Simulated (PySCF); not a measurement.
# The bond of RbN+, level by level, part 2 of 2

PySCF 2.14.0; Rb jorge-DZP-DKH, N jorge-DZP-DKH; spin-free X2C with a Gaussian nucleus. Earlier steps stand in the parts before.

**12. UHF (mean field)**

Output of the SCF at 3.371 Å:

```text
******** <class 'pyscf.scf.uhf_symm.SymAdaptedUHF'> ********
method = SymAdaptedUHF
initial guess = minao
damping factor = 0
level_shift factor = 0
DIIS = <class 'pyscf.scf.diis.CDIIS'>
diis_start_cycle = 1
diis_space = 10
diis_damp = 0
SCF conv_tol = 1e-09
SCF conv_tol_grad = None
SCF max_cycles = 60
direct_scf = False
max_memory 909 MB (current use 330 MB)
number electrons alpha = 23  beta = 20
Overwritten attributes  get_occ get_k get_jk get_j get_hcore  of <class 'pyscf.scf.uhf_symm.SymAdaptedUHF'>
<class 'pyscf.scf.uhf_symm.SymAdaptedUHF'> does not have attributes  refdm
Set gradient conv threshold to 3.16228e-05
init E= -3033.12422174769
cycle= 1 E= -3033.12956946735  delta_E= -0.00535  |g|= 0.0204  |ddm|= 0.0896
cycle= 2 E= -3033.1296916083  delta_E= -0.000122  |g|= 0.00465  |ddm|= 0.0198
cycle= 3 E= -3033.12971181187  delta_E= -2.02e-05  |g|= 0.00179  |ddm|= 0.00741
cycle= 4 E= -3033.12971570892  delta_E= -3.9e-06  |g|= 0.000382  |ddm|= 0.00388
cycle= 5 E= -3033.12971592806  delta_E= -2.19e-07  |g|= 0.000183  |ddm|= 0.000642
cycle= 6 E= -3033.12971600317  delta_E= -7.51e-08  |g|= 4.65e-05  |ddm|= 0.000394
cycle= 7 E= -3033.12971600771  delta_E= -4.53e-09  |g|= 4.7e-06  |ddm|= 0.000126
cycle= 8 E= -3033.12971600772  delta_E= -1.86e-11  |g|= 7.73e-07  |ddm|= 1.13e-05
Extra cycle  E= -3033.12971600773  delta_E= -2.73e-12  |g|= 3.36e-07  |ddm|= 1.34e-06
converged SCF energy = -3033.12971600773  <S^2> = 3.7555474  2S+1 = 4.0027728
```

Re = 3.551 Å, ωe = 52.8 cm⁻¹, Be = 0.1112 cm⁻¹, De = 0.039 eV, μ = -2.11 D. 1.1 s of CPU time for 12 points, integrals apart.

**13. MP2 and coupled cluster**

Reference: UHF; core orbitals frozen: 10; virtual orbitals above 20 hartree dropped in coupled cluster: 6. MP2 keeps all virtuals, so it differs from the MP2 energy in the coupled-cluster log.

Log of the coupled-cluster run at 3.371 Å:

```text
******** <class 'pyscf.cc.uccsd.UCCSD'> ********
CC2 = 0
CCSD nocc = (np.int64(13), np.int64(10)), nmo = (35, 35)
frozen orbitals [[0, 1, 2, 3, 4, 5, 6, 7, 8, 9, 45, 46, 47, 48, 49, 50], [0, 1, 2, 3, 4, 5, 6, 7, 8, 9, 45, 46, 47, 48, 49, 50]]
max_cycle = 80
direct = 0
conv_tol = 1e-07
conv_tol_normt = 1e-05
diis_space = 8
diis_start_cycle = 0
diis_start_energy_diff = 1e+09
max_memory 909 MB (current use 371 MB)
Init t2, MP2 energy = -0.14116726885831
Init E_corr(UCCSD) = -0.141167268858406
cycle = 1  E_corr(UCCSD) = -0.159261539473151  dE = -0.0180942706  norm(t1,t2) = 0.033527
cycle = 2  E_corr(UCCSD) = -0.162361678758652  dE = -0.00310013929  norm(t1,t2) = 0.0101523
cycle = 3  E_corr(UCCSD) = -0.16357098517184  dE = -0.00120930641  norm(t1,t2) = 0.00441141
cycle = 4  E_corr(UCCSD) = -0.163502951698358  dE = 6.80334735e-05  norm(t1,t2) = 0.00104752
cycle = 5  E_corr(UCCSD) = -0.163508104845117  dE = -5.15314676e-06  norm(t1,t2) = 0.000293697
cycle = 6  E_corr(UCCSD) = -0.163511258672233  dE = -3.15382712e-06  norm(t1,t2) = 8.33464e-05
cycle = 7  E_corr(UCCSD) = -0.16351096022312  dE = 2.98449113e-07  norm(t1,t2) = 2.20783e-05
cycle = 8  E_corr(UCCSD) = -0.163510953305893  dE = 6.9172276e-09  norm(t1,t2) = 5.80514e-06
UCCSD converged
E(UCCSD) = -3033.293226961032  E_corr = -0.1635109533058926
UCCSD(T) correction = -0.00127946428448349
```

Correlation energy (eV) along the bond:

| R (Å) | MP2 | SCS-MP2 | CCSD | CCSD(T) | T1 |
| --- | --- | --- | --- | --- | --- |
| 2.899 | -4.045 | -3.806 | n/a | n/a | n/a |
| 3.034 | -4.039 | -3.801 | -4.457 | -4.492 | 0.003 |
| 3.169 | -4.034 | -3.797 | -4.453 | -4.488 | 0.003 |
| 3.270 | -4.032 | -3.795 | -4.451 | -4.486 | 0.003 |
| 3.371 | -4.030 | -3.794 | -4.449 | -4.484 | 0.003 |
| 3.472 | -4.028 | -3.792 | -4.448 | -4.483 | 0.003 |
| 3.607 | -4.027 | -3.791 | -4.447 | -4.481 | 0.003 |
| 3.776 | -4.025 | -3.790 | -4.446 | -4.480 | 0.003 |
| 3.978 | -4.024 | -3.789 | -4.444 | -4.479 | 0.003 |
| 4.247 | -4.022 | -3.788 | n/a | n/a | n/a |

UHF-MP2: Re = 3.461 Å, ωe = 59.1 cm⁻¹, Be = 0.1171 cm⁻¹, De = 0.051 eV.

UHF-SCS-MP2: Re = 3.483 Å, ωe = 57.3 cm⁻¹, Be = 0.1156 cm⁻¹, De = 0.048 eV.

UHF-CCSD: Re = 3.477 Å, ωe = 58.4 cm⁻¹, Be = 0.1160 cm⁻¹, De = 0.050 eV.

UHF-CCSD(T): Re = 3.469 Å, ωe = 59.1 cm⁻¹, Be = 0.1165 cm⁻¹, De = 0.052 eV.

**14. The curves together**

Energy (eV) from each level's lowest point:

```csv
R (Å),UHF,UHF-MP2,UHF-SCS-MP2,UHF-CCSD,UHF-CCSD(T),PBE,r²SCAN,PBE0,M06,MN15,LC-ωPBE,B2PLYP
2.899,0.081,0.064,0.068,n/a,n/a,0.039,0.040,0.041,0.033,0.038,0.051,0.049
3.034,0.040,0.029,0.031,0.031,0.030,0.015,0.015,0.016,0.012,0.014,0.022,0.020
3.169,0.017,0.011,0.012,0.012,0.011,0.003,0.003,0.004,0.004,0.003,0.008,0.006
3.270,0.008,0.004,0.005,0.004,0.004,0.000,0.000,0.001,0.001,0.000,0.002,0.001
3.371,0.002,0.001,0.001,0.001,0.001,0.000,0.000,0.000,0.001,0.000,0.000,0.000
3.472,0.000,0.000,0.000,0.000,0.000,0.002,0.001,0.001,0.000,0.002,0.000,0.001
3.607,0.000,0.001,0.001,0.001,0.001,0.005,0.005,0.004,0.001,0.006,0.002,0.003
3.776,0.002,0.005,0.004,0.004,0.005,0.012,0.011,0.010,0.001,0.012,0.006,0.008
3.978,0.006,0.010,0.009,0.010,0.010,0.020,0.017,0.016,0.003,0.019,0.011,0.013
4.247,0.012,0.017,0.016,n/a,n/a,0.030,0.026,0.025,0.007,0.028,0.018,0.021
```

The whole job (state search and all levels along the bond) took 1.8 min on 1 thread of Arm Neoverse V2 (shared host), peak memory 0.6 GiB.

**15. What came out**

The summary covers parts 1 to 2.

Lowest PBE0 solution found, without spin–orbit coupling: ⁴Σ⁻ (quartet), unpaired electrons σ ↑, π ↑↑. State 2 has its PBE0 minimum 1.20 eV higher, as a spin-mixed determinant (⟨S²⟩ = 1.75), so this is no gap between pure states. State 3 has its PBE0 minimum 1.20 eV higher, as a spin-mixed determinant (⟨S²⟩ = 1.75), so this is no gap between pure states. The other levels ran on the lowest alone.

```
      level  Re (Å)  ωe (cm⁻¹)  De (eV)  μ (D)
        UHF   3.551       52.8    0.039  -2.11
    UHF-MP2   3.461       59.1    0.051    n/a
UHF-SCS-MP2   3.483       57.3    0.048    n/a
   UHF-CCSD   3.477       58.4    0.050    n/a
UHF-CCSD(T)   3.469       59.1    0.052    n/a
        PBE   3.329       69.5    0.076  -1.86
     r²SCAN   3.329       68.4    0.062  -1.89
       PBE0   3.347       66.1    0.061  -1.91
       MN15   3.325       69.9    0.066  -1.90
    LC-ωPBE   3.429       58.3    0.052  -2.00
     B2PLYP   3.382       63.5    0.054  -1.96
```

De is counted to Rb+ + N in their ground configurations. A positive dipole points from Rb to N; in an ion it is taken about the centre of mass and does not tell which atom is negative. No constants: M06 (fits of two degrees disagree).

Time per point (s) on 1 thread of Arm Neoverse V2, shared host (CPU time, shared integrals of 0.18 s apart; correlated levels include their reference; CCSD comes with the CCSD(T) run); the times are rough: UHF 0.089, UHF-MP2 0.19, UHF-SCS-MP2 0.19, UHF-CCSD(T) 3.6, PBE 0.48, r²SCAN 0.69, PBE0 0.82, MN15 0.77, LC-ωPBE 0.66, B2PLYP 0.49.

In words: Bond lengths run from 3.325 Å (MN15) to 3.551 Å (UHF). CCSD(T) can't serve as the judge here: for a weak bond in this basis it is far from its limit. Of the levels with a De here, UHF gives the least (0.039 eV) and PBE the most (0.076 eV).

Correlated steps freeze 10 core orbitals. B2PLYP dipoles, levels and charges come from its SCF part alone. The bond is weak, and basis-set superposition, which was not computed, may be a sizeable part of it. Spin–orbit coupling is left out.
